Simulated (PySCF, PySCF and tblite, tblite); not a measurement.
# C5H8F2: a scan of pseudorotation, part 3 of 4

PySCF and tblite. Atoms count from 0.

## Step 14: Couplings, coordinate held at 359.9: B3LYP/pcJ-1+6-31G*

Job settings and geometry (Å):

```
{"job": {"kind": "j", "xc": "B3LYP", "basis": {"default": "6-31G*", "H": "pcJ-1", "F": "pcJ-1"}, "nuclei": ["H", "F"], "every": 4, "pop": false}, "charge": 0, "multiplicity": 1}
F      0.642289     1.884566     1.209742
C      0.581736     1.125856     0.059929
C      1.216192    -0.252430     0.301405
C      0.213079    -1.273555    -0.239146
C     -1.142864    -0.602426    -0.042398
F     -1.556743    -0.759608     1.264242
C     -0.880544     0.873337    -0.338340
H      1.114775     1.712769    -0.696229
H      2.194834    -0.344372    -0.164724
H      1.330272    -0.377816     1.378759
H      0.266769    -2.225292     0.285767
H      0.369839    -1.445795    -1.304132
H     -1.940388    -1.033083    -0.657420
H     -1.032286     1.070192    -1.398055
H     -1.545578     1.512498     0.241290
```

What it wrote:

```text
coarse grid: 12568 points
cycle   1  E = -394.9771025402  dE =  7.830e-01  |g| = 7.117e-01  |ddm| = 3.160e+00
cycle   2  E = -394.9071637606  dE =  6.994e-02  |g| = 1.025e+00  |ddm| = 1.094e+00
cycle   3  E = -395.0635623698  dE = -1.564e-01  |g| = 8.748e-02  |ddm| = 6.324e-01
cycle   4  E = -395.0647708461  dE = -1.208e-03  |g| = 4.399e-02  |ddm| = 9.683e-02
cycle   5  E = -395.0652042006  dE = -4.334e-04  |g| = 4.463e-03  |ddm| = 3.968e-02
cycle   6  E = -395.0652079813  dE = -3.781e-06  |g| = 1.008e-03  |ddm| = 4.912e-03
final grid: 122224 points
cycle   7  E = -395.0468600564  dE = -1.089e-04  |g| = 8.032e-03  |ddm| = 2.684e-02
cycle   8  E = -395.0468451962  dE =  1.486e-05  |g| = 1.220e-02  |ddm| = 1.419e-02
cycle   9  E = -395.0468731847  dE = -2.799e-05  |g| = 8.767e-04  |ddm| = 8.420e-03
cycle  10  E = -395.0468732973  dE = -1.126e-07  |g| = 3.693e-04  |ddm| = 9.194e-04
cycle  11  E = -395.0468733230  dE = -2.566e-08  |g| = 3.755e-05  |ddm| = 3.105e-04
cycle  12  E = -395.0468733233  dE = -2.872e-10  |g| = 1.014e-05  |ddm| = 4.817e-05
converged SCF energy = -395.0468733233

Indirect spin-spin couplings (Hz)
  i      j    bonds     total        FC       PSO       DSO        SD
  0 F    5 F    4     -2.083    -0.169    -2.163     0.003     0.245
  0 F    7 H    2     62.747    59.238     8.143    -0.789    -3.845
  0 F    8 H    3      7.192     7.039     1.521    -1.112    -0.256
  0 F    9 H    3     37.262    37.302     0.020     0.856    -0.916
  0 F   10 H    4     -0.577    -0.344     1.056    -1.171    -0.118
  0 F   12 H    4      0.756     1.040     1.271    -1.539    -0.016
  0 F   13 H    3     23.777    24.837     0.782    -1.548    -0.295
  0 F   14 H    3     28.120    27.718     0.357     0.746    -0.701
  5 F    7 H    4      0.277     0.381     1.618    -1.601    -0.120
  5 F    8 H    4     -0.681    -0.384     1.371    -1.485    -0.182
  5 F   10 H    3     15.984    14.693     1.439     0.299    -0.448
  5 F   11 H    3     36.450    38.295     0.245    -1.897    -0.193
  5 F   12 H    2     59.619    56.296     7.827    -0.809    -3.695
  5 F   13 H    3     35.315    36.911     0.426    -1.804    -0.218
  5 F   14 H    3     22.802    21.908     0.929     0.559    -0.595
  7 H    8 H    3      9.109     8.937    -0.402     0.574         -
  7 H    9 H    3      4.479     5.221     1.419    -2.161         -
  7 H   10 H    4     -1.256    -0.681     1.270    -1.844         -
  7 H   11 H    4     -0.330    -0.244     0.075    -0.161         -
  7 H   13 H    3      9.708     9.478    -0.504     0.733         -
  7 H   14 H    3      0.605     1.117     0.977    -1.489         -
  8 H    9 H    2    -14.869   -14.533     1.631    -1.967         -
  8 H   10 H    3      0.314     0.684     0.735    -1.105         -
  8 H   11 H    3     10.014     9.926    -0.125     0.213         -
  8 H   13 H    4     -0.210     0.145     0.691    -1.046         -
  8 H   14 H    4     -1.400    -0.781     1.404    -2.023         -
  9 H   10 H    3      9.572     9.429    -0.326     0.469         -
  9 H   11 H    3     13.332    14.183     1.633    -2.484         -
  9 H   12 H    4     -1.220    -0.619     1.306    -1.907         -
  9 H   13 H    4     -1.105    -0.471     1.376    -2.011         -
  9 H   14 H    4      0.587     0.925     0.725    -1.062         -
 10 H   11 H    2    -14.511   -14.153     1.759    -2.117         -
 10 H   12 H    3      0.488     0.778     0.566    -0.856         -
 10 H   13 H    4     -0.237     0.341     1.248    -1.827         -
 10 H   14 H    4      2.783     3.349     1.352    -1.918         -
 11 H   12 H    3      4.299     4.210    -0.156     0.245         -
 11 H   13 H    4      1.100     0.944    -0.470     0.626         -
 11 H   14 H    4     -0.318     0.270     1.250    -1.838         -
 12 H   13 H    3      5.236     5.100    -0.272     0.409         -
 12 H   14 H    3     -0.007     0.342     0.641    -0.990         -
 13 H   14 H    2    -16.996   -16.669     1.611    -1.938         -
```

Run time: 31 s. Hardware: 1 thread of Arm Neoverse V1, shared host; peak memory 0.92 GiB.

In short: HOMO -8.56 eV, LUMO 0.83 eV; dipole 3.21 D.

## Step 15: Couplings, coordinate held at 72.1: B3LYP/pcJ-1+6-31G*

Job settings and geometry (Å):

```
{"job": {"kind": "j", "xc": "B3LYP", "basis": {"default": "6-31G*", "H": "pcJ-1", "F": "pcJ-1"}, "nuclei": ["H", "F"], "every": 4, "pop": false}, "charge": 0, "multiplicity": 1}
F      0.446812     1.437075     1.559576
C      0.554572     1.117493     0.221784
C      1.277878    -0.220856     0.059715
C      0.184111    -1.299054    -0.014387
C     -1.159979    -0.567988    -0.139524
F     -1.880711    -0.707013     1.028635
C     -0.833250     0.906756    -0.379509
H      1.092875     1.956223    -0.233158
H      1.866465    -0.202661    -0.857014
H      1.953147    -0.380100     0.898391
H      0.162999    -1.901169     0.893299
H      0.341036    -1.963665    -0.861682
H     -1.803290    -0.985642    -0.922116
H     -0.807844     1.115355    -1.447664
H     -1.571693     1.549582     0.098158
```

What it wrote:

```text
coarse grid: 12568 points
cycle   1  E = -394.9748034362  dE =  7.776e-01  |g| = 7.158e-01  |ddm| = 3.156e+00
cycle   2  E = -394.9024068270  dE =  7.240e-02  |g| = 1.036e+00  |ddm| = 1.102e+00
cycle   3  E = -395.0624977839  dE = -1.601e-01  |g| = 8.694e-02  |ddm| = 6.363e-01
cycle   4  E = -395.0636872769  dE = -1.189e-03  |g| = 4.392e-02  |ddm| = 9.617e-02
cycle   5  E = -395.0641203712  dE = -4.331e-04  |g| = 4.597e-03  |ddm| = 3.963e-02
cycle   6  E = -395.0641244057  dE = -4.035e-06  |g| = 1.014e-03  |ddm| = 4.942e-03
final grid: 122224 points
cycle   7  E = -395.0458753040  dE = -1.069e-04  |g| = 8.205e-03  |ddm| = 2.400e-02
cycle   8  E = -395.0458600900  dE =  1.521e-05  |g| = 1.234e-02  |ddm| = 1.460e-02
cycle   9  E = -395.0458892331  dE = -2.914e-05  |g| = 9.186e-04  |ddm| = 8.582e-03
cycle  10  E = -395.0458893588  dE = -1.256e-07  |g| = 3.704e-04  |ddm| = 9.565e-04
cycle  11  E = -395.0458893840  dE = -2.525e-08  |g| = 3.715e-05  |ddm| = 3.035e-04
cycle  12  E = -395.0458893843  dE = -2.851e-10  |g| = 1.031e-05  |ddm| = 4.797e-05
converged SCF energy = -395.0458893843

Indirect spin-spin couplings (Hz)
  i      j    bonds     total        FC       PSO       DSO        SD
  0 F    5 F    4     -2.546     0.627    -4.568     0.246     1.150
  0 F    7 H    2     59.614    56.477     7.709    -0.786    -3.786
  0 F    8 H    3     35.016    36.509     0.497    -1.748    -0.242
  0 F    9 H    3     26.616    25.734     0.993     0.568    -0.679
  0 F   11 H    4     -0.240    -0.001     1.439    -1.546    -0.131
  0 F   12 H    4     -0.160     0.011     1.550    -1.597    -0.125
  0 F   13 H    3     35.292    37.030     0.303    -1.813    -0.229
  0 F   14 H    3     21.009    20.022     1.031     0.541    -0.584
  5 F    8 H    4      1.111     1.472     1.228    -1.532    -0.056
  5 F    9 H    4     -0.461    -0.289     0.755    -0.723    -0.203
  5 F   10 H    3     36.673    36.455     0.308     0.824    -0.913
  5 F   11 H    3     24.081    24.880     1.017    -1.508    -0.308
  5 F   12 H    2     61.004    57.916     7.729    -0.775    -3.866
  5 F   13 H    3     32.903    34.521     0.392    -1.744    -0.266
  5 F   14 H    3     23.375    22.527     0.854     0.630    -0.637
  7 H    8 H    3      6.424     6.252    -0.339     0.512         -
  7 H    9 H    3     -0.089     0.302     0.760    -1.151         -
  7 H   10 H    4     -1.137    -0.532     1.332    -1.937         -
  7 H   11 H    4     -0.433     0.027     0.987    -1.448         -
  7 H   13 H    3      5.698     5.561    -0.273     0.409         -
  7 H   14 H    3      0.038     0.369     0.615    -0.947         -
  8 H    9 H    2    -15.820   -15.481     1.723    -2.062         -
  8 H   10 H    3      7.635     8.365     1.400    -2.130         -
  8 H   11 H    3     13.794    13.580    -0.375     0.588         -
  8 H   12 H    4     -0.509    -0.178     0.637    -0.968         -
  8 H   13 H    4      0.640     0.587    -0.245     0.298         -
  8 H   14 H    4     -0.924    -0.337     1.273    -1.860         -
  9 H   10 H    3     12.304    12.073    -0.492     0.723         -
  9 H   11 H    3      2.586     3.154     1.090    -1.657         -
  9 H   12 H    4     -1.094    -0.494     1.338    -1.938         -
  9 H   13 H    4     -0.365     0.234     1.297    -1.896         -
  9 H   14 H    4      2.074     2.614     1.297    -1.837         -
 10 H   11 H    2    -16.154   -15.818     1.683    -2.019         -
 10 H   12 H    3      0.679     1.223     1.059    -1.603         -
 10 H   13 H    4     -0.779    -0.159     1.351    -1.971         -
 10 H   14 H    4      1.427     1.910     1.140    -1.623         -
 11 H   12 H    3      8.486     8.283    -0.443     0.647         -
 11 H   14 H    4     -1.322    -0.720     1.340    -1.942         -
 12 H   13 H    3      7.234     7.063    -0.362     0.533         -
 12 H   14 H    3     -0.045     0.335     0.715    -1.095         -
 13 H   14 H    2    -16.535   -16.192     1.636    -1.979         -
```

It took 33 s on 1 thread of Arm Neoverse V1, shared host; peak memory 0.92 GiB.

In short: HOMO -8.54 eV, LUMO 0.79 eV; dipole 3.36 D.

## Step 16: Couplings, coordinate held at 144: B3LYP/pcJ-1+6-31G*

Job settings and geometry (Å):

```
{"job": {"kind": "j", "xc": "B3LYP", "basis": {"default": "6-31G*", "H": "pcJ-1", "F": "pcJ-1"}, "nuclei": ["H", "F"], "every": 4, "pop": false}, "charge": 0, "multiplicity": 1}
F      0.713305     1.426106     1.518574
C      0.608576     1.099564     0.179771
C      1.262910    -0.259799    -0.066345
C      0.147684    -1.258128     0.229341
C     -1.095624    -0.587785    -0.357751
F     -2.234165    -0.983415     0.307505
C     -0.865719     0.924372    -0.199614
H      1.097994     1.919120    -0.356522
H      1.572703    -0.326625    -1.109675
H      2.132955    -0.396908     0.572893
H      0.007062    -1.357562     1.306714
H      0.333158    -2.243326    -0.193601
H     -1.253315    -0.867108    -1.406377
H     -1.107256     1.466253    -1.111232
H     -1.495922     1.303535     0.605308
```

What it wrote:

```text
coarse grid: 12568 points
cycle   1  E = -394.9792329604  dE =  7.840e-01  |g| = 7.088e-01  |ddm| = 3.165e+00
cycle   2  E = -394.9109269309  dE =  6.831e-02  |g| = 1.017e+00  |ddm| = 1.100e+00
cycle   3  E = -395.0645105962  dE = -1.536e-01  |g| = 8.897e-02  |ddm| = 6.374e-01
cycle   4  E = -395.0657908652  dE = -1.280e-03  |g| = 4.397e-02  |ddm| = 9.887e-02
cycle   5  E = -395.0662234866  dE = -4.326e-04  |g| = 4.363e-03  |ddm| = 3.986e-02
cycle   6  E = -395.0662270742  dE = -3.588e-06  |g| = 1.160e-03  |ddm| = 5.088e-03
final grid: 122224 points
cycle   7  E = -395.0470810644  dE = -1.041e-04  |g| = 8.590e-03  |ddm| = 2.470e-02
cycle   8  E = -395.0470638088  dE =  1.726e-05  |g| = 1.312e-02  |ddm| = 1.536e-02
cycle   9  E = -395.0470957907  dE = -3.198e-05  |g| = 9.225e-04  |ddm| = 9.179e-03
cycle  10  E = -395.0470959233  dE = -1.326e-07  |g| = 3.582e-04  |ddm| = 9.690e-04
cycle  11  E = -395.0470959480  dE = -2.479e-08  |g| = 4.203e-05  |ddm| = 3.012e-04
cycle  12  E = -395.0470959484  dE = -3.672e-10  |g| = 1.428e-05  |ddm| = 5.315e-05
converged SCF energy = -395.0470959484

Indirect spin-spin couplings (Hz)
  i      j    bonds     total        FC       PSO       DSO        SD
  0 F    5 F    4     -2.318     0.022    -1.499    -0.502    -0.340
  0 F    7 H    2     60.711    57.526     7.797    -0.816    -3.797
  0 F    8 H    3     35.049    36.830     0.297    -1.853    -0.224
  0 F    9 H    3     18.766    17.561     1.352     0.386    -0.533
  0 F   11 H    4     -0.448    -0.066     1.190    -1.412    -0.160
  0 F   12 H    4      2.428     2.646     1.363    -1.530    -0.050
  0 F   13 H    3     25.230    26.040     1.043    -1.552    -0.300
  0 F   14 H    3     35.760    35.470     0.320     0.827    -0.858
  5 F    7 H    4      1.712     2.072     1.017    -1.496     0.119
  5 F    8 H    4     -2.050    -1.336     0.519    -1.328     0.095
  5 F    9 H    4      0.699     1.066     0.976    -1.337    -0.007
  5 F   10 H    3     24.465    23.972     0.635     0.513    -0.654
  5 F   11 H    3     -0.789    -1.460     1.552    -0.731    -0.149
  5 F   12 H    2     62.623    58.383     8.741    -0.836    -3.665
  5 F   13 H    3      6.447     6.455     1.333    -1.099    -0.242
  5 F   14 H    3     29.623    29.514     0.139     0.737    -0.767
  7 H    8 H    3      5.394     5.273    -0.233     0.353         -
  7 H    9 H    3      0.175     0.502     0.651    -0.978         -
  7 H   10 H    4     -1.196    -0.580     1.312    -1.927         -
  7 H   11 H    4      0.203     0.749     1.251    -1.797         -
  7 H   12 H    4     -0.154     0.175     0.651    -0.980         -
  7 H   13 H    3      7.578     7.395    -0.423     0.606         -
  7 H   14 H    3      0.359     0.886     0.993    -1.520         -
  8 H    9 H    2    -14.701   -14.340     1.752    -2.112         -
  8 H   10 H    3     15.021    15.905     1.705    -2.589         -
  8 H   11 H    3      7.639     7.611     0.008     0.020         -
  8 H   13 H    4      0.416     0.495     0.042    -0.121         -
  8 H   14 H    4     -0.479     0.138     1.316    -1.933         -
  9 H   10 H    3      8.090     8.025    -0.171     0.236         -
  9 H   11 H    3      0.322     0.625     0.605    -0.909         -
  9 H   12 H    4     -1.345    -0.800     1.182    -1.728         -
  9 H   13 H    4     -1.024    -0.425     1.321    -1.920         -
  9 H   14 H    4      2.720     3.232     1.204    -1.716         -
 10 H   11 H    2    -13.293   -12.959     1.630    -1.965         -
 10 H   12 H    3      8.816     9.698     1.634    -2.516         -
 10 H   13 H    4     -1.083    -0.458     1.343    -1.968         -
 10 H   14 H    4      0.181     0.194    -0.106     0.093         -
 11 H   12 H    3      7.734     7.625    -0.245     0.353         -
 11 H   14 H    4     -1.301    -0.703     1.341    -1.940         -
 12 H   13 H    3     10.767    10.547    -0.505     0.724         -
 12 H   14 H    3      4.888     5.622     1.398    -2.132         -
 13 H   14 H    2    -17.289   -16.984     1.543    -1.848         -
```

Wall time 33 s (1 thread of Arm Neoverse V1, shared host); peak memory 0.92 GiB.

This run: HOMO -8.59 eV, LUMO 0.86 eV; dipole 2.77 D.

## Step 17: Couplings, coordinate held at 216: B3LYP/pcJ-1+6-31G*

Job settings and geometry (Å):

```
{"job": {"kind": "j", "xc": "B3LYP", "basis": {"default": "6-31G*", "H": "pcJ-1", "F": "pcJ-1"}, "nuclei": ["H", "F"], "every": 4, "pop": false}, "charge": 0, "multiplicity": 1}
F      1.059046     2.008678     0.875745
C      0.620017     1.104351    -0.067161
C      1.251250    -0.278886     0.170239
C      0.104678    -1.297219     0.117902
C     -1.099350    -0.528371    -0.433259
F     -2.279493    -1.046945     0.048992
C     -0.890155     0.906526     0.039512
H      0.909859     1.529195    -1.034882
H      2.007103    -0.489415    -0.584513
H      1.739978    -0.280013     1.143787
H     -0.151618    -1.647890     1.117959
H      0.347799    -2.163667    -0.494073
H     -1.167197    -0.592240    -1.525811
H     -1.458785     1.633860    -0.536502
H     -1.184886     0.980263     1.087843
```

What it wrote:

```text
coarse grid: 12568 points
cycle   1  E = -394.9791331975  dE =  7.821e-01  |g| = 7.048e-01  |ddm| = 3.172e+00
cycle   2  E = -394.9138824377  dE =  6.525e-02  |g| = 1.005e+00  |ddm| = 1.092e+00
cycle   3  E = -395.0628514789  dE = -1.490e-01  |g| = 9.046e-02  |ddm| = 6.289e-01
cycle   4  E = -395.0642274200  dE = -1.376e-03  |g| = 4.359e-02  |ddm| = 1.023e-01
cycle   5  E = -395.0646560947  dE = -4.287e-04  |g| = 4.599e-03  |ddm| = 4.083e-02
cycle   6  E = -395.0646601032  dE = -4.008e-06  |g| = 1.641e-03  |ddm| = 5.664e-03
final grid: 122224 points
cycle   7  E = -395.0451115157  dE = -1.072e-04  |g| = 7.813e-03  |ddm| = 2.475e-02
cycle   8  E = -395.0450976362  dE =  1.388e-05  |g| = 1.174e-02  |ddm| = 1.429e-02
cycle   9  E = -395.0451239801  dE = -2.634e-05  |g| = 9.558e-04  |ddm| = 8.673e-03
cycle  10  E = -395.0451241155  dE = -1.354e-07  |g| = 3.485e-04  |ddm| = 9.237e-04
cycle  11  E = -395.0451241390  dE = -2.342e-08  |g| = 4.648e-05  |ddm| = 2.852e-04
cycle  12  E = -395.0451241394  dE = -4.724e-10  |g| = 1.379e-05  |ddm| = 5.440e-05
converged SCF energy = -395.0451241394

Indirect spin-spin couplings (Hz)
  i      j    bonds     total        FC       PSO       DSO        SD
  0 F    5 F    4     -4.209     1.090    -5.657    -0.952     1.310
  0 F    7 H    2     62.260    58.109     8.687    -0.835    -3.701
  0 F    8 H    3      7.949     7.876     1.467    -1.147    -0.247
  0 F    9 H    3     33.900    33.792     0.255     0.661    -0.808
  0 F   10 H    4     -1.030    -0.919     0.779    -0.633    -0.256
  0 F   11 H    4      1.184     1.446     1.081    -1.468     0.126
  0 F   12 H    4     -1.122    -0.405     0.540    -1.306     0.048
  0 F   13 H    3     -0.261    -1.012     1.671    -0.734    -0.186
  0 F   14 H    3     26.799    26.409     0.519     0.536    -0.664
  5 F    7 H    4     -1.001    -0.284     0.527    -1.284     0.040
  5 F    8 H    4     -0.339     0.120     0.824    -1.398     0.115
  5 F    9 H    4     -0.239     0.109     0.920    -1.088    -0.179
  5 F   10 H    3     24.980    24.582     0.625     0.500    -0.727
  5 F   11 H    3     -0.573    -1.195     1.549    -0.769    -0.158
  5 F   12 H    2     61.247    56.720     8.920    -0.855    -3.538
  5 F   13 H    3     -1.158    -1.953     1.550    -0.599    -0.156
  5 F   14 H    3     20.247    19.691     0.776     0.392    -0.612
  7 H    8 H    3     11.158    10.929    -0.509     0.738         -
  7 H    9 H    3      4.543     5.266     1.436    -2.159         -
  7 H   10 H    4     -1.171    -0.547     1.303    -1.927         -
  7 H   11 H    4     -0.336    -0.003     0.665    -0.998         -
  7 H   12 H    4      0.255     0.094    -0.424     0.584         -
  7 H   13 H    3      7.930     7.811    -0.293     0.411         -
  7 H   14 H    3      9.138    10.008     1.613    -2.483         -
  8 H    9 H    2    -15.825   -15.501     1.683    -2.007         -
  8 H   10 H    3      8.705     9.445     1.440    -2.180         -
  8 H   11 H    3     11.725    11.548    -0.294     0.471         -
  8 H   12 H    4     -0.221    -0.134     0.077    -0.164         -
  8 H   14 H    4     -1.151    -0.537     1.326    -1.939         -
  9 H   10 H    3     15.833    15.596    -0.509     0.746         -
  9 H   11 H    3      2.337     2.892     1.068    -1.623         -
  9 H   12 H    4     -1.377    -0.780     1.271    -1.868         -
  9 H   13 H    4     -1.190    -0.586     1.353    -1.957         -
  9 H   14 H    4      0.561     0.605    -0.021    -0.024         -
 10 H   11 H    2    -14.146   -13.823     1.670    -1.993         -
 10 H   12 H    3      8.711     9.579     1.654    -2.522         -
 10 H   13 H    4     -1.026    -0.449     1.267    -1.844         -
 10 H   14 H    4      0.550     0.320    -0.662     0.892         -
 11 H   12 H    3      8.871     8.746    -0.284     0.409         -
 11 H   13 H    4      0.573     1.121     1.268    -1.816         -
 11 H   14 H    4     -1.030    -0.447     1.262    -1.845         -
 12 H   13 H    3      7.172     7.097    -0.196     0.272         -
 12 H   14 H    3     10.510    11.417     1.656    -2.563         -
 13 H   14 H    2    -13.574   -13.279     1.511    -1.806         -
```

Run time: 31 s. Hardware: 1 thread of Arm Neoverse V1, shared host; peak memory 0.92 GiB.

Key values: HOMO -8.54 eV, LUMO 0.87 eV; dipole 1.99 D.

(Part 3 of 4 ends here.)
